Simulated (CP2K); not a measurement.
# GeSiH3ClO (SMILES Cl[SiH]1[O][GeH2]1) at AM1

What is the vertical ionisation energy of GeSiH3ClO at AM1? 

Program for the calculation: CP2K 2026.2.

6 further runs of the same task are left out: 3 that didn't finish, 3 set aside as unsound or not needed.

**1. The structure to begin with**

The species is GeSiH3ClO (7 atoms), meant as a singlet with charge 0. SMILES: `Cl[SiH]1[O][GeH2]1`. Geometry: relaxed at PBE0-D4/def2-TZVP.

Bond lengths: Cl1–Si2 2.039 Å, Si2–O3 1.633 Å, Si2–Ge4 2.255 Å, O3–Ge4 1.905 Å, Si2–H5 1.478 Å, Ge4–H6 1.535 Å, Ge4–H7 1.534 Å. Some angles: Cl1–Si2–O3 117.0°, Cl1–Si2–Ge4 122.5°, O3–Si2–Ge4 56.0°, Si2–O3–Ge4 78.8°, Si2–Ge4–O3 45.3°, Cl1–Si2–H5 107.1°, O3–Si2–H5 118.0°, Ge4–Si2–H5 126.8°, Si2–Ge4–H6 124.6°, Si2–Ge4–H7 122.6°.

**2. A single-point energy at AM1**

Contents of gas.inp:

```
&GLOBAL
   PROJECT_NAME gas
   RUN_TYPE ENERGY
   PRINT_LEVEL MEDIUM
&END GLOBAL

&FORCE_EVAL
   METHOD Quickstep
   &DFT
      # Quickstep
      &QS
         METHOD AM1
         EPS_DEFAULT 1.0E-10
         &SE
            &COULOMB
               CUTOFF [angstrom] 50
               RC_RANGE [angstrom] 0
            &END COULOMB
            &EXCHANGE
               CUTOFF [angstrom] 50
               RC_RANGE [angstrom] 0
            &END EXCHANGE
         &END SE
      &END QS
      # no periodic images
      &POISSON
         PERIODIC NONE
         POISSON_SOLVER ANALYTIC
      &END POISSON
      # self-consistent field
      &SCF
         SCF_GUESS ATOMIC
         EPS_SCF 1.0E-07
         MAX_SCF 150
         ADDED_MOS 2
         &DIAGONALIZATION
            ALGORITHM STANDARD
         &END DIAGONALIZATION
         &MIXING
            METHOD DIRECT_P_MIXING
            ALPHA 0.4
         &END MIXING
      &END SCF
      &PRINT
         &MOMENTS
            PERIODIC F
            REFERENCE COM
            MAX_MOMENT 1
         &END MOMENTS
         &MO ON
            ENERGIES T
            OCCUPATION_NUMBERS T
            NDIGITS 6
            &EACH
               QS_SCF 0
            &END EACH
            ADD_LAST NUMERIC
         &END MO
         &HIRSHFELD OFF
         &END HIRSHFELD
      &END PRINT
   &END DFT
   &SUBSYS
      &CELL
         ABC 12.9 14.8 12
         PERIODIC NONE
      &END CELL
      &COORD
         SCALED T
         Cl   0.57960853   0.33909122   0.56772083
         Si   0.48534496   0.43710473   0.50459583
         O    0.53721318   0.50814527   0.41662917
         Ge   0.50969380   0.58515203   0.54032083
         H    0.38699612   0.39293581   0.47271250
         H    0.43643798   0.66090878   0.50239583
         H    0.61300388   0.62283446   0.58337083
      &END COORD
   &END SUBSYS
&END FORCE_EVAL
```

Launch:

```sh
$ OMP_NUM_THREADS=1 cp2k.psmp gas.inp > gas.out
```

Output:

```text
CP2K| version string:                                       CP2K version 2026.2
[...]
 GLOBAL| Method name                                                        CP2K
[...]
 GLOBAL| Run type                                                         ENERGY
[...]
                             - Atoms:                                          7
[...]
                             - Spherical basis functions:                     19
[...]
 Number of electrons:                                                         24
[...]
     1 P_Mix/Diag. 0.40E+00    0.0     0.73133254       -29.6720316837 -2.97E+01
[...]
    21 DIIS/Diag.  0.70E-07    0.0     0.00000010       -33.1478077990 -2.49E-13
  *** SCF run converged in    21 steps ***
  Core-core repulsion energy [eV]:                           1197.21635453498470
  Core Hamiltonian energy [eV]:                             -1474.30411004337611
  Two-electron integral energy [eV]:                        -1249.81993302509409
  Electronic energy [eV]:                                   -2099.21407655592293
  Total energy [eV]:                                         -901.99772202093845
  Atomic reference energy [eV]:                               899.39669381031854
  Heat of formation [kcal/mol]:                               -59.98114021541554
[...]
 SE_DIPOLE| Moment [Debye]          1.72833787       0.48468749      -0.66102806
 SE_DIPOLE| Derivative [a.u.]       0.00000000       0.00000000       0.00000000
 ENERGY| Total FORCE_EVAL ( QS ) energy [hartree]            -33.147807798963214
[...]
```

It took 1.3 s on 1 thread of Intel Xeon at 2.70GHz, shared host; peak memory 0.19 GiB.

**3. The doublet cation, same level**

Contents of gas.inp:

```
&FORCE_EVAL
 METHOD QUICKSTEP
 &DFT
  CHARGE 1
  MULTIPLICITY 2
  UKS T
  &QS
   METHOD AM1
   EPS_DEFAULT 1.0E-10
   &SE
    &COULOMB
     CUTOFF [angstrom] 50
     RC_RANGE [angstrom] 0
    &END
    &EXCHANGE
     CUTOFF [angstrom] 50
     RC_RANGE [angstrom] 0
    &END
   &END
  &END
  ! no periodic images
  &POISSON
   PERIODIC NONE
   POISSON_SOLVER ANALYTIC
  &END
  ! self-consistent field
  &SCF
   SCF_GUESS ATOMIC
   EPS_SCF 1.0E-07
   MAX_SCF 150
   ADDED_MOS 2
   &DIAGONALIZATION
    ALGORITHM STANDARD
   &END
   &MIXING
    METHOD DIRECT_P_MIXING
    ALPHA 0.4
   &END
  &END
  &PRINT
   &MOMENTS
    PERIODIC F
    REFERENCE COM
    MAX_MOMENT 1
   &END
   &MO ON
    ENERGIES T
    OCCUPATION_NUMBERS T
    NDIGITS 6
    &EACH
     QS_SCF 0
    &END
    ADD_LAST NUMERIC
   &END
   &HIRSHFELD OFF
   &END
  &END
 &END
 ! atoms, cell and kinds
 &SUBSYS
  ! box in angstrom
  &CELL
   ABC 12.9 14.8 12
   PERIODIC NONE
  &END
  &COORD
   SCALED T
   Cl   0.57960853   0.33909122   0.56772083
   Si   0.48534496   0.43710473   0.50459583
   O    0.53721318   0.50814527   0.41662917
   Ge   0.50969380   0.58515203   0.54032083
   H    0.38699612   0.39293581   0.47271250
   H    0.43643798   0.66090878   0.50239583
   H    0.61300388   0.62283446   0.58337083
  &END
 &END
&END
&GLOBAL
 PROJECT_NAME gas
 RUN_TYPE ENERGY
 PRINT_LEVEL MEDIUM
&END
```

Launch:

```sh
$ OMP_NUM_THREADS=1 cp2k.psmp -i gas.inp -o gas.out
```

Output:

```text
CP2K| version string:                                       CP2K version 2026.2
[...]
 GLOBAL| Method name                                                        CP2K
[...]
 GLOBAL| Run type                                                         ENERGY
[...]
                             - Atoms:                                          7
[...]
                             - Spherical basis functions:                     19
[...]
 Number of electrons:                                                         12
[...]
     1 P_Mix/Diag. 0.40E+00    0.0     0.36817096       -29.1673539476 -2.92E+01
[...]
    47 DIIS/Diag.  0.59E-07    0.0     0.00000010       -32.8001244451 -1.07E-13
  *** SCF run converged in    47 steps ***
  Core-core repulsion energy [eV]:                           1197.21635453498470
  Core Hamiltonian energy [eV]:                             -1438.06997582004647
  Two-electron integral energy [eV]:                        -1303.36631106800746
  Electronic energy [eV]:                                   -2089.75313135405031
  Total energy [eV]:                                         -892.53677681906572
  Atomic reference energy [eV]:                               899.39669381031854
  Heat of formation [kcal/mol]:                               158.19345643327858
[...]
 SE_DIPOLE| Moment [Debye]          2.79358511      -0.80319231      -1.57782972
 SE_DIPOLE| Derivative [a.u.]       0.00000000       0.00000000       0.00000000
 ENERGY| Total FORCE_EVAL ( QS ) energy [hartree]            -32.800124445123302
[...]
```

Run time: 1.3 s. Hardware: 1 thread of Intel Xeon at 2.70GHz, shared host; peak memory 0.19 GiB.

**4. Summary of results**

Level: AM1.

| quantity | value |
| --- | --- |
| singlet GeSiH3ClO: total energy | -33.14781 Eh |
| singlet GeSiH3ClO: dipole moment | 1.91 D |
| singlet GeSiH3ClO: HOMO energy | -9.79 eV |
| singlet GeSiH3ClO: LUMO energy | -2.07 eV |
| singlet GeSiH3ClO: HOMO–LUMO gap | 7.73 eV |
| singlet GeSiH3ClO: heat of formation | -60.0 kcal/mol |
| doublet cation: total energy | -32.80012 Eh |
| doublet cation: HOMO energy (highest over α and β) | -15.95 eV |
| doublet cation: LUMO energy (lowest over α and β) | -9.16 eV |
| doublet cation: heat of formation | 158.2 kcal/mol |
| vertical ionisation energy (to the doublet cation) | 9.461 eV |

In words: Removing an electron at fixed nuclei costs 9.46 eV (913 kJ/mol).
